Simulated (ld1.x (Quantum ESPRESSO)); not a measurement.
# Pseudopotential generation for indium: TM, PBE

Task: generate the file, and judge it by its errors in other configurations, its logarithmic derivatives, its ghosts and its cutoff.

Program: ld1.x (Quantum ESPRESSO) 7.5. Reference atom: PBE, scalar-relativistic, spherical and spin-unpolarised. All values are calculated.

### 1 Starting point

The settings as typed:

```json
{"element": "indium (In, Z = 49)", "type": "norm-conserving Troullier–Martins (Kleinman–Bylander form)", "frozen core": "[Kr] 4d10", "valence charge": "3", "reference configuration": "5s2 5p1", "partial waves": "5p (bound): rc 2.95 bohr; 5d channel at 0.35 Ry: rc 2.30 bohr; 5s (bound): rc 1.55 bohr", "local potential": "the s channel", "core correction": "Bessel-smoothed model core, default radius (core density twice the valence density)"}
```

### 2 Generation

File In.in:

```
 &input
   title='In', zed=49., rel=1, dft='PBE', iswitch=3,
   config='[Kr] 4d10 5s2 5p1 5d-2',
   nld=3, rlderiv=3.20, eminld=-3.0, emaxld=5.0, deld=0.02
 /
 &inputp
   pseudotype=2, tm=.true., lloc=0,
   nlcc=.true., new_core_ps=.true.,
   file_pseudopw='In.UPF', file_wfcaegen='ae.wfc', file_wfcncgen='nc.wfc', file_beta='beta', file_chi='chi'
 /
3
5P  2  1   1.00   0.00  2.95  2.95  0.0
5D  3  2  -2.00   0.35  2.30  2.30  0.0
5S  1  0   2.00   0.00  1.55  1.55  0.0
 &test
   configts(1)='5s2 5p1'
 /
```

Started as:

```bash
$ ld1.x < In.in > In.out
```

What the program wrote to In.out (without the banner and most projector matrices):

```text
     Program LD1 v.7.5
     --------------------------- All-electron run ----------------------------

     In
     scalar relativistic calculation

     atomic number is 49.00
     dft =PBE   lsd =0 sic =0 latt =0  beta=0.20 tr2=1.0E-14
     Exchange-correlation= PBE
                           (   1   4   3   4   0   0   0)
     mesh =1241 r(mesh) = 100.30140 a.u. xmin = -7.00 dx = 0.01250
     1 Ry =  13.60569312 eV, c = 137.03599908

     n l     nl                  e(Ry)          e(Ha)          e(eV)
     1 0     1S 1( 2.00)     -2039.9100     -1019.9550    -27754.3892
     2 0     2S 1( 2.00)      -305.4337      -152.7169     -4155.6374
     2 1     2P 1( 6.00)      -274.1375      -137.0687     -3729.8300
     3 0     3S 1( 2.00)       -57.9587       -28.9793      -788.5681
     3 1     3P 1( 6.00)       -47.7106       -23.8553      -649.1352
     4 0     4S 1( 2.00)        -8.7948        -4.3974      -119.6592
     4 1     4P 1( 6.00)        -5.7424        -2.8712       -78.1300
     3 2     3D 1(10.00)       -31.8038       -15.9019      -432.7123
     4 2     4D 1(10.00)        -1.3688        -0.6844       -18.6233
     5 0     5S 1( 2.00)        -0.6035        -0.3017        -8.2110
     5 1     5P 1( 1.00)        -0.1851        -0.0926        -2.5185

     final scf error:  6.5E-15 reached in  26 iterations

     Etot =  -11763.278081 Ry,   -5881.639040 Ha, -160047.551690 eV

     Ekin =   12261.098761 Ry,    6130.549381 Ha,  166820.747093 eV
     Encl =  -28443.021702 Ry,  -14221.510851 Ha, -386987.024767 eV
     Eh   =    4737.642377 Ry,    2368.821188 Ha,   64458.908302 eV
     Exc  =    -318.997517 Ry,    -159.498758 Ha,   -4340.182318 eV

     normalization and overlap integrals

     s(1S/1S) =  1.000000  <r> =   0.0297  <r2> =    0.0012  r(max) =   0.0192
     s(2S/2S) =  1.000000  <r> =   0.1285  <r2> =    0.0195  r(max) =   0.1090
     s(2P/2P) =  1.000000  <r> =   0.1122  <r2> =    0.0154  r(max) =   0.0870
     s(3S/3S) =  1.000000  <r> =   0.3486  <r2> =    0.1390  r(max) =   0.3153
     s(3P/3P) =  1.000000  <r> =   0.3471  <r2> =    0.1399  r(max) =   0.3075
     s(4S/4S) =  1.000000  <r> =   0.8480  <r2> =    0.8143  r(max) =   0.7658
     s(4P/4P) =  1.000000  <r> =   0.9218  <r2> =    0.9725  r(max) =   0.8152
     s(3D/3D) =  1.000000  <r> =   0.3243  <r2> =    0.1250  r(max) =   0.2581
     s(4D/4D) =  1.000000  <r> =   1.1828  <r2> =    1.6828  r(max) =   0.9354
     s(5S/5S) =  1.000000  <r> =   2.6097  <r2> =    7.8334  r(max) =   2.1612
     s(5P/5P) =  1.000000  <r> =   3.7447  <r2> =   16.6771  r(max) =   2.8453

     ------------------------ End of All-electron run ------------------------

     --------------------- Generating NC pseudopotential ---------------------

      Generating local pot.: lloc=0, matching radius rcloc =   1.5500

      Computing core charge for nlcc:

       r > 1.96 : true rho core
      Core charge pseudized with two Bessel functions
      Integrated core pseudo-charge :  10.69

      Wfc   5P  rcut= 2.954  Using Troullier-Martins method

      Wfc   5D  rcut= 2.301  Using Troullier-Martins method

     ------------------- End of pseudopotential generation -------------------

     [... the all-electron block is printed once more ...]


     Computing logarithmic derivative in   3.20416
     Computing logarithmic derivative in   3.20416
     Computing the partial wave expansion
       no projector for channel:   0
     R is outside the sphere for l=    1 j= 0.00
     R is outside the sphere for l=    2 j= 0.00

     ---------------------- Testing the pseudopotential ----------------------

     In
     scalar relativistic calculation

     atomic number is 49.00   valence charge is  3.00
     dft =PBE   lsd =0 sic =0 latt =0  beta=0.20 tr2=1.0E-14
     mesh =1241 r(mesh) = 100.30140 xmin = -7.00 dx = 0.01250

     n l     nl             e AE (Ry)        e PS (Ry)    De AE-PS (Ry)
     1 0     5S   1( 2.00)       -0.60349       -0.60349       -0.00001
     2 1     5P   1( 1.00)       -0.18511       -0.18511        0.00000

     eps = 1.4E-15  iter = 14

     Etot =  -11763.278081 Ry,   -5881.639040 Ha, -160047.551690 eV
     Etotps =   -17.785412 Ry,      -8.892706 Ha,    -241.982861 eV

     Ekin =       1.479820 Ry,       0.739910 Ha,      20.133971 eV
     Encl =      -6.437582 Ry,      -3.218791 Ha,     -87.587762 eV
     Ehrt =       2.750164 Ry,       1.375082 Ha,      37.417892 eV
     Ecxc =     -15.589438 Ry,      -7.794719 Ha,    -212.105105 eV
     (Ecc =     -13.835911 Ry,      -6.917955 Ha,    -188.247157 eV)
     Epseu=       0.011623 Ry,       0.005812 Ha,       0.158143 eV

     ---------------------- End of pseudopotential test ----------------------
```

Wall time 1.5 s (1 thread of Neoverse-V1, shared host). This counts the later configuration tests of the new file too.

Partial waves on a coarse radial grid (AE all-electron, PS pseudo):

| r (bohr) | 5p AE | 5p PS | 5s AE | 5s PS |
| --- | --- | --- | --- | --- |
| 0.148 | 0.0317 | 0.0029 | 0.0004 | 0.1020 |
| 0.295 | 0.1210 | 0.0114 | 0.1894 | 0.1759 |
| 0.443 | -0.0460 | 0.0258 | -0.0889 | 0.2072 |
| 0.590 | -0.1849 | 0.0458 | -0.2979 | 0.2021 |
| 0.738 | -0.2181 | 0.0717 | -0.3042 | 0.1847 |
| 0.885 | -0.1687 | 0.1031 | -0.1731 | 0.1785 |
| 1.033 | -0.0762 | 0.1402 | 0.0125 | 0.1997 |
| 1.180 | 0.0293 | 0.1821 | 0.1969 | 0.2611 |
| 1.328 | 0.1328 | 0.2285 | 0.3571 | 0.3657 |
| 1.475 | 0.2253 | 0.2775 | 0.4826 | 0.4826 |
| 1.623 | 0.3052 | 0.3279 | 0.5752 | 0.5752 |
| 1.770 | 0.3711 | 0.3769 | 0.6373 | 0.6373 |
| 1.918 | 0.4246 | 0.4227 | 0.6748 | 0.6748 |
| 2.065 | 0.4664 | 0.4625 | 0.6920 | 0.6920 |
| 2.213 | 0.4984 | 0.4953 | 0.6937 | 0.6937 |
| 2.360 | 0.5215 | 0.5199 | 0.6833 | 0.6833 |
| 2.508 | 0.5373 | 0.5368 | 0.6640 | 0.6640 |
| 2.655 | 0.5467 | 0.5466 | 0.6383 | 0.6383 |
| 2.802 | 0.5507 | 0.5507 | 0.6083 | 0.6083 |
| 2.950 | 0.5503 | 0.5503 | 0.5752 | 0.5752 |
| 3.098 | 0.5460 | 0.5460 | 0.5406 | 0.5406 |
| 3.245 | 0.5388 | 0.5388 | 0.5056 | 0.5056 |
| 3.393 | 0.5289 | 0.5289 | 0.4705 | 0.4705 |
| 3.540 | 0.5172 | 0.5172 | 0.4364 | 0.4364 |
| 3.688 | 0.5037 | 0.5037 | 0.4031 | 0.4031 |
| 3.835 | 0.4892 | 0.4892 | 0.3715 | 0.3715 |

### 3 Transferability test

File In.test.in:

```
 &input
   title='In', zed=49., rel=1, dft='PBE', iswitch=2,
   config='[Kr] 4d10 5s2 5p1 5d-2'
 /
 &test
   file_pseudo='In.UPF', nconf=8,
   configts(1)='5s2 5p1',
   configts(2)='5s2 5p0',
   configts(3)='5s1 5p0',
   configts(4)='5s2 5p0.5',
   configts(5)='5s1 5p1',
   configts(6)='5s1 5p2',
   configts(7)='5s0 5p3',
   configts(8)='5s2 5p1.3'
 /
```

Started as:

```bash
$ ld1.x < In.test.in > In.test.out
```

In.test.out, the pseudopotential blocks:

```text
     ---------------------- Testing the pseudopotential ----------------------

     In
     scalar relativistic calculation

     atomic number is 49.00   valence charge is  3.00
     dft =PBE   lsd =0 sic =0 latt =0  beta=0.20 tr2=1.0E-14
     mesh =1241 r(mesh) = 100.30140 xmin = -7.00 dx = 0.01250

     n l     nl             e AE (Ry)        e PS (Ry)    De AE-PS (Ry)
     1 0     5S   1( 2.00)       -0.60349       -0.60349       -0.00001
     2 1     5P   1( 1.00)       -0.18511       -0.18511        0.00000

     eps = 1.5E-15  iter = 14

     Etot =  -11763.278081 Ry,   -5881.639040 Ha, -160047.551690 eV
     Etotps =   -17.785412 Ry,      -8.892706 Ha,    -241.982861 eV

     Ekin =       1.479820 Ry,       0.739910 Ha,      20.133972 eV
     Encl =      -6.437582 Ry,      -3.218791 Ha,     -87.587762 eV
     Ehrt =       2.750164 Ry,       1.375082 Ha,      37.417892 eV
     Ecxc =     -15.589438 Ry,      -7.794719 Ha,    -212.105105 eV
     (Ecc =     -13.835911 Ry,      -6.917955 Ha,    -188.247157 eV)
     Epseu=       0.011623 Ry,       0.005812 Ha,       0.158143 eV

     ---------------------- End of pseudopotential test ----------------------

     ---------------------- Testing the pseudopotential ----------------------

     In
     scalar relativistic calculation

     atomic number is 49.00   valence charge is  3.00
     dft =PBE   lsd =0 sic =0 latt =0  beta=0.20 tr2=1.0E-14
     mesh =1241 r(mesh) = 100.30140 xmin = -7.00 dx = 0.01250

     n l     nl             e AE (Ry)        e PS (Ry)    De AE-PS (Ry)
     1 0     5S   1( 2.00)       -1.09694       -1.10117        0.00423
     2 1     5P   1( 0.00)       -0.61969       -0.62255        0.00286

     eps = 2.3E-16  iter =  9

     Etot =  -11762.883901 Ry,   -5881.441951 Ha, -160042.188603 eV
     Etotps =   -17.390129 Ry,      -8.695065 Ha,    -236.604761 eV
     dEtot_ae =       0.394180 Ry
     dEtot_ps =       0.395283 Ry,   Delta E=      -0.001103 Ry

     Ekin =       1.197310 Ry,       0.598655 Ha,      16.290227 eV
     Encl =      -4.807399 Ry,      -2.403699 Ha,     -65.407993 eV
     Ehrt =       1.456177 Ry,       0.728089 Ha,      19.812298 eV
     Ecxc =     -15.236217 Ry,      -7.618108 Ha,    -207.299293 eV
     (Ecc =     -13.835911 Ry,      -6.917955 Ha,    -188.247157 eV)

     ---------------------- End of pseudopotential test ----------------------

     ---------------------- Testing the pseudopotential ----------------------

     In
     scalar relativistic calculation

     atomic number is 49.00   valence charge is  3.00
     dft =PBE   lsd =0 sic =0 latt =0  beta=0.20 tr2=1.0E-14
     mesh =1241 r(mesh) = 100.30140 xmin = -7.00 dx = 0.01250

     n l     nl             e AE (Ry)        e PS (Ry)    De AE-PS (Ry)
     1 0     5S   1( 1.00)       -1.73982       -1.76492        0.02510  !
     2 1     5P   1( 0.00)       -1.19185       -1.20796        0.01611  !

     eps = 2.1E-15  iter =  7

     Etot =  -11761.470178 Ry,   -5880.735089 Ha, -160022.953921 eV
     Etotps =   -15.962880 Ry,      -7.981440 Ha,    -217.186049 eV
     dEtot_ae =       1.807903 Ry
     dEtot_ps =       1.822532 Ry,   Delta E=      -0.014629 Ry

     Ekin =       0.727327 Ry,       0.363663 Ha,       9.895783 eV
     Encl =      -2.491594 Ry,      -1.245797 Ha,     -33.899868 eV
     Ehrt =       0.390243 Ry,       0.195122 Ha,       5.309531 eV
     Ecxc =     -14.588856 Ry,      -7.294428 Ha,    -198.491495 eV
     (Ecc =     -13.835911 Ry,      -6.917955 Ha,    -188.247157 eV)

     ---------------------- End of pseudopotential test ----------------------

     ---------------------- Testing the pseudopotential ----------------------

     In
     scalar relativistic calculation

     atomic number is 49.00   valence charge is  3.00
     dft =PBE   lsd =0 sic =0 latt =0  beta=0.20 tr2=1.0E-14
     mesh =1241 r(mesh) = 100.30140 xmin = -7.00 dx = 0.01250

     n l     nl             e AE (Ry)        e PS (Ry)    De AE-PS (Ry)
     1 0     5S   1( 2.00)       -0.83741       -0.83871        0.00129
     2 1     5P   1( 0.50)       -0.39025       -0.39104        0.00079

     eps = 5.9E-15  iter = 10

     Etot =  -11763.135469 Ry,   -5881.567734 Ha, -160045.611355 eV
     Etotps =   -17.642608 Ry,      -8.821304 Ha,    -240.039904 eV
     dEtot_ae =       0.142612 Ry
     dEtot_ps =       0.142805 Ry,   Delta E=      -0.000193 Ry

     Ekin =       1.367282 Ry,       0.683641 Ha,      18.602813 eV
     Encl =      -5.672323 Ry,      -2.836161 Ha,     -77.175885 eV
     Ehrt =       2.082320 Ry,       1.041160 Ha,      28.331413 eV
     Ecxc =     -15.426844 Ry,      -7.713422 Ha,    -209.892909 eV
     (Ecc =     -13.835911 Ry,      -6.917955 Ha,    -188.247157 eV)
     Epseu=       0.006958 Ry,       0.003479 Ha,       0.094664 eV

     ---------------------- End of pseudopotential test ----------------------

     ---------------------- Testing the pseudopotential ----------------------

     In
     scalar relativistic calculation

     atomic number is 49.00   valence charge is  3.00
     dft =PBE   lsd =0 sic =0 latt =0  beta=0.20 tr2=1.0E-14
     mesh =1241 r(mesh) = 100.30140 xmin = -7.00 dx = 0.01250

     n l     nl             e AE (Ry)        e PS (Ry)    De AE-PS (Ry)
     1 0     5S   1( 1.00)       -1.16920       -1.17979        0.01059  !
     2 1     5P   1( 1.00)       -0.67724       -0.68242        0.00518  !

     eps = 2.0E-17  iter =  9

     Etot =  -11762.399329 Ry,   -5881.199664 Ha, -160035.595654 eV
     Etotps =   -16.902253 Ry,      -8.451127 Ha,    -229.966871 eV
     dEtot_ae =       0.878752 Ry
     dEtot_ps =       0.883159 Ry,   Delta E=      -0.004407 Ry

     Ekin =       1.228170 Ry,       0.614085 Ha,      16.710103 eV
     Encl =      -4.411153 Ry,      -2.205577 Ha,     -60.016796 eV
     Ehrt =       1.305284 Ry,       0.652642 Ha,      17.759294 eV
     Ecxc =     -15.041493 Ry,      -7.520746 Ha,    -204.649938 eV
     (Ecc =     -13.835911 Ry,      -6.917955 Ha,    -188.247157 eV)
     Epseu=       0.016939 Ry,       0.008469 Ha,       0.230465 eV

     ---------------------- End of pseudopotential test ----------------------

     ---------------------- Testing the pseudopotential ----------------------

     In
     scalar relativistic calculation

     atomic number is 49.00   valence charge is  3.00
     dft =PBE   lsd =0 sic =0 latt =0  beta=0.20 tr2=1.0E-14
     mesh =1241 r(mesh) = 100.30140 xmin = -7.00 dx = 0.01250

     n l     nl             e AE (Ry)        e PS (Ry)    De AE-PS (Ry)
     1 0     5S   1( 1.00)       -0.67620       -0.68059        0.00439
     2 1     5P   1( 2.00)       -0.23658       -0.23739        0.00081

     eps = 4.0E-16  iter = 12

     Etot =  -11762.848787 Ry,   -5881.424393 Ha, -160041.710847 eV
     Etotps =   -17.354371 Ry,      -8.677186 Ha,    -236.118252 eV
     dEtot_ae =       0.429294 Ry
     dEtot_ps =       0.431041 Ry,   Delta E=      -0.001747 Ry

     Ekin =       1.509065 Ry,       0.754532 Ha,      20.531873 eV
     Encl =      -6.035310 Ry,      -3.017655 Ha,     -82.114582 eV
     Ehrt =       2.555676 Ry,       1.277838 Ha,      34.771747 eV
     Ecxc =     -15.409810 Ry,      -7.704905 Ha,    -209.661150 eV
     (Ecc =     -13.835911 Ry,      -6.917955 Ha,    -188.247157 eV)
     Epseu=       0.026008 Ry,       0.013004 Ha,       0.353860 eV

     ---------------------- End of pseudopotential test ----------------------

     ---------------------- Testing the pseudopotential ----------------------

     In
     scalar relativistic calculation

     atomic number is 49.00   valence charge is  3.00
     dft =PBE   lsd =0 sic =0 latt =0  beta=0.20 tr2=1.0E-14
     mesh =1241 r(mesh) = 100.30140 xmin = -7.00 dx = 0.01250

     n l     nl             e AE (Ry)        e PS (Ry)    De AE-PS (Ry)
     1 0     5S   1( 0.00)       -0.73951       -0.75047        0.01096  !
     2 1     5P   1( 3.00)       -0.28182       -0.28397        0.00215

     eps = 9.6E-16  iter = 10

     Etot =  -11762.399986 Ry,   -5881.199993 Ha, -160035.604596 eV
     Etotps =   -16.899504 Ry,      -8.449752 Ha,    -229.929469 eV
     dEtot_ae =       0.878095 Ry
     dEtot_ps =       0.885908 Ry,   Delta E=      -0.007813 Ry

     Ekin =       1.535879 Ry,       0.767939 Ha,      20.896697 eV
     Encl =      -5.657271 Ry,      -2.828635 Ha,     -76.971093 eV
     Ehrt =       2.414651 Ry,       1.207326 Ha,      32.853003 eV
     Ecxc =     -15.235110 Ry,      -7.617555 Ha,    -207.284232 eV
     (Ecc =     -13.835911 Ry,      -6.917955 Ha,    -188.247157 eV)
     Epseu=       0.042347 Ry,       0.021173 Ha,       0.576157 eV

     ---------------------- End of pseudopotential test ----------------------

     ---------------------- Testing the pseudopotential ----------------------

     In
     scalar relativistic calculation

     atomic number is 49.00   valence charge is  3.00
     dft =PBE   lsd =0 sic =0 latt =0  beta=0.20 tr2=1.0E-14
     mesh =1241 r(mesh) = 100.30140 xmin = -7.00 dx = 0.01250

     n l     nl             e AE (Ry)        e PS (Ry)    De AE-PS (Ry)
     1 0     5S   1( 2.00)       -0.48053       -0.48031       -0.00022
     2 1     5P   1( 1.30)       -0.07809       -0.07800       -0.00008

     eps = 9.0E-15  iter = 13

     Etot =  -11763.317192 Ry,   -5881.658596 Ha, -160048.083822 eV
     Etotps =   -17.824507 Ry,      -8.912254 Ha,    -242.514774 eV
     dEtot_ae =      -0.039111 Ry
     dEtot_ps =      -0.039095 Ry,   Delta E=      -0.000016 Ry

     Ekin =       1.518877 Ry,       0.759439 Ha,      20.665378 eV
     Encl =      -6.830951 Ry,      -3.415475 Ha,     -92.939818 eV
     Ehrt =       3.143058 Ry,       1.571529 Ha,      42.763478 eV
     Ecxc =     -15.668774 Ry,      -7.834387 Ha,    -213.184531 eV
     (Ecc =     -13.835911 Ry,      -6.917955 Ha,    -188.247157 eV)
     Epseu=       0.013283 Ry,       0.006641 Ha,       0.180720 eV

     ---------------------- End of pseudopotential test ----------------------
```

The tests as a table, with energies relative to 5s2 5p1.

```csv
valence configuration,charge,ΔE all-electron (eV),error AE − PS (meV)
5s2 5p0,+1,5.363,-15
5s1 5p0,+2,24.598,-199
5s2 5p0.5,+0.5,1.940,-2.6
5s1 5p1,+1,11.956,-60
5s1 5p2,0,5.841,-24
5s0 5p3,0,11.947,-106
5s2 5p1.3,-0.3,-0.532,-0.2
```

### 4 Scattering by logarithmic derivatives

Taken from the files of the generation run. The phase is arctan(r·u′/u) with u = r·R, unwrapped, with energies in Ry. A pole is an energy at which the radial function vanishes at the test radius. The pseudo phase is shifted by a multiple of π to meet the all-electron one at the reference energy. Levels narrower than the energy grid can be missing from the poles. The last column is the largest difference on the grid between −1 and +1 Ry.

| channel | radius (bohr) | reference (Ry) | poles AE | poles PS | window around the reference with phases within 0.05 rad (Ry) | largest difference near zero (rad) |
| --- | --- | --- | --- | --- | --- | --- |
| s | 3.20 | -0.60 | 0.03 | 0.00, 1.62 | below 0.7 | 0.089 |
| p | 3.20 | -0.19 | 0.94 | 0.93 | the whole range | 0.002 |
| d | 3.20 | 0.35 | -1.34, 2.60 | -2.88, 2.31 | -1.2 to 0.9 | 0.042 |

Phases (rad) along the scan:

| E (Ry) | s AE | s PS | d AE | d PS |
| --- | --- | --- | --- | --- |
| -3.00 | 1.362 | 1.362 | 1.390 | 1.313 |
| -2.52 | 1.333 | 1.333 | 1.373 | -1.742 |
| -2.04 | 1.286 | 1.286 | 1.346 | -1.770 |
| -1.56 | 1.192 | 1.191 | 1.269 | -1.797 |
| -1.08 | 0.868 | 0.864 | -1.798 | -1.834 |
| -0.60 | -0.983 | -0.983 | -1.879 | -1.891 |
| -0.12 | -1.517 | -1.522 | -1.993 | -1.997 |
| 0.36 | -1.657 | -1.676 | -2.274 | -2.274 |
| 0.84 | -1.756 | -1.845 | -3.325 | -3.366 |
| 1.32 | -1.881 | -4.164 | -4.292 | -4.339 |
| 1.80 | -2.157 | -4.801 | -4.552 | -4.592 |
| 2.28 | -3.187 | -4.983 | -4.664 | -4.706 |
| 2.76 | -4.205 | -5.348 | -4.734 | -4.788 |
| 3.24 | -4.470 | -6.697 | -4.794 | -4.874 |
| 3.72 | -4.577 | -7.448 | -4.861 | -5.014 |
| 4.20 | -4.638 | -7.641 | -4.966 | -5.418 |
| 4.68 | -4.679 | -7.727 | -5.225 | -6.876 |

### 5 Cutoff and ghost test in a Bessel basis

This step uses the generator's waves and projectors in a separate script. Basis: spherical Bessel functions vanishing at 20 bohr, q² up to the cutoff; potential fixed at the reference.

All-electron valence levels (Ry): 5p -0.1851, 5s -0.6035. The lowest levels of each channel (Ry) by cutoff; the last column sums, over occupied levels, occupation times the distance from the level at 400 Ry. A positive value is a state of the box, at any cutoff.

| cutoff (Ry) | p #1 | d #1 | s #1 | f #1 | Σ f·Δε (mRy) |
| --- | --- | --- | --- | --- | --- |
| 8 | -0.1836 | 0.0397 | -0.5236 | 0.0989 | 161.3 |
| 12 | -0.1850 | 0.0392 | -0.5258 | 0.0989 | 155.5 |
| 21 | -0.1851 | 0.0324 | -0.5672 | 0.0989 | 72.5 |
| 30 | -0.1851 | -0.3424 | -0.5957 | 0.0989 | 15.6 |
| 35 | -0.1851 | -1.0441 | -0.6004 | 0.0989 | 6.1 |
| 40 | -0.1851 | -1.6758 | -0.6009 | 0.0989 | 5.2 |
| 55 | -0.1851 | -2.5935 | -0.6017 | 0.0989 | 3.7 |
| 70 | -0.1851 | -2.8584 | -0.6018 | 0.0989 | 3.4 |
| 90 | -0.1851 | -2.8969 | -0.6027 | 0.0989 | 1.6 |
| 120 | -0.1851 | -2.8983 | -0.6030 | 0.0989 | 1.0 |
| 160 | -0.1851 | -2.9025 | -0.6034 | 0.0989 | 0.2 |
| 400 | -0.1851 | -2.9029 | -0.6035 | 0.0989 | 0.0 |

The sum stays within 10 mRy from 35 Ry and within 1 mRy from 120 Ry. The sum leaves out empty levels, which can need more. Ghost test: ghost state, bound below the all-electron valence or empty levels of the same l: d at -39.5 eV.

### 6 Outcome

| quantity | value |
| --- | --- |
| cutoffs for 10 and 1 mRy, occupied levels | 35 Ry and 120 Ry |
| bound ghosts | d at -39.50 eV |
| largest test error (AE − PS) | -199 meV, for 5s1 5p0 |
| largest phase difference near zero energy, channels read | 0.089 rad |

It has a bound ghost (d), a state that the atom doesn't have, and that rules the file out. By total energies transferability is poor: the largest error is 199 meV on 24.6 eV, for 5s1 5p0. The potential is soft on the atom at that tolerance: the looser tolerance needs 35 Ry. The tighter tolerance needs 120 Ry, and converged work needs a cutoff nearer that. The slowest level is 5s: taken alone it needs 90 Ry to come within 1 mRy, against 10 Ry for 5p. The pseudo curves have a pole with no partner nearby in the atom's: s at 1.62 Ry. At positive energy that is a spurious or a displaced resonance. These are tests on the free atom; a crystal test is still owed.
